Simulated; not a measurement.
A first try at a rigid scan of one bond angle of BrGeHS, SMILES [SH][Ge][Br], using the program's Python interface.

The cells in order, each with its output:

In [1]:
```python
import dft as az
from ase import Atoms
```

In [2]:
```python
atoms = Atoms(["S", "Ge", "Br", "H"], positions=[
    [-0.2443, 1.0507, -0.9892],
    [-0.9296, -0.8101, -0.0474],
    [0.9055, -1.8903, 0.8156],
    [0.3239, 1.5895, 0.2007],
])
```

In [3]:
```python
# relax first, so that the scan starts from a minimum
first = (
    az.Crystal.molecule_from_ase(atoms).calculation()
    .basis(gaussian="def2-SVP")
    .functional("hf")
    .occupations("fermi_dirac", width=0.1)
    .relax(force_tolerance=0.02, max_steps=30)
)
atoms.positions = first.run().report["positions_ang"]
```
```text
Traceback (most recent call last):
  File "<cell 3>", line 9, in <module>
    atoms.positions = first.run().report["positions_ang"]
                      ~~~~~~~~~^^
  ...
dft.RefusalError: invalid value for `basis.gaussian`: such a run doesn't read scf.occupations; remove what it names
```

Why does it end like this?

The fault: in this program a Gaussian-basis run takes no smearing. The change:

```diff
--- before
+++ after
@@
     .functional("hf")
-    .occupations("fermi_dirac", width=0.1)
-    .relax(force_tolerance=0.02, max_steps=30)
+    .relax(force_tolerance=0.02, max_steps=80)
 )
@@
         .functional("hf")
-        .occupations("fermi_dirac", width=0.1)
     )
```

Run as a notebook:

(earlier cells as before)

In [3]:
```python
# relax first, so that the scan starts from a minimum
first = (
    az.Crystal.molecule_from_ase(atoms).calculation()
    .basis(gaussian="def2-SVP")
    .functional("hf")
    .relax(force_tolerance=0.02, max_steps=80)
)
atoms.positions = first.run().report["positions_ang"]
```

In [4]:
```python
rows = []
for angle in [85, 95, 105, 115, 125, 140, 160]:
    bent = atoms.copy()
    bent.set_angle(3, 0, 1, angle, indices=[1, 2])
    setup = (
        az.Crystal.molecule_from_ase(bent).calculation()
        .basis(gaussian="def2-SVP")
        .functional("hf")
    )
    rows.append((angle, setup.run().report["free_energy_ev"]))
floor = min(e for _, e in rows)
for angle, e in rows:
    print(f"angle H3-S0-Ge1 = {angle:3d} deg   {1000 * (e - floor):9.1f} meV")
```
```text
angle H3-S0-Ge1 =  85 deg       119.1 meV
angle H3-S0-Ge1 =  95 deg         3.9 meV
angle H3-S0-Ge1 = 105 deg         0.0 meV
angle H3-S0-Ge1 = 115 deg        96.1 meV
angle H3-S0-Ge1 = 125 deg       278.0 meV
angle H3-S0-Ge1 = 140 deg       670.2 meV
angle H3-S0-Ge1 = 160 deg      1266.3 meV
```

The scan is rigid, and the energies are electronic, in a modest basis. The zero is the lowest point of the grid, which needn't be the minimum. Timing: 21 s on 1 thread of Arm Neoverse V2, with other jobs on the host, peak memory 0.26 GiB.
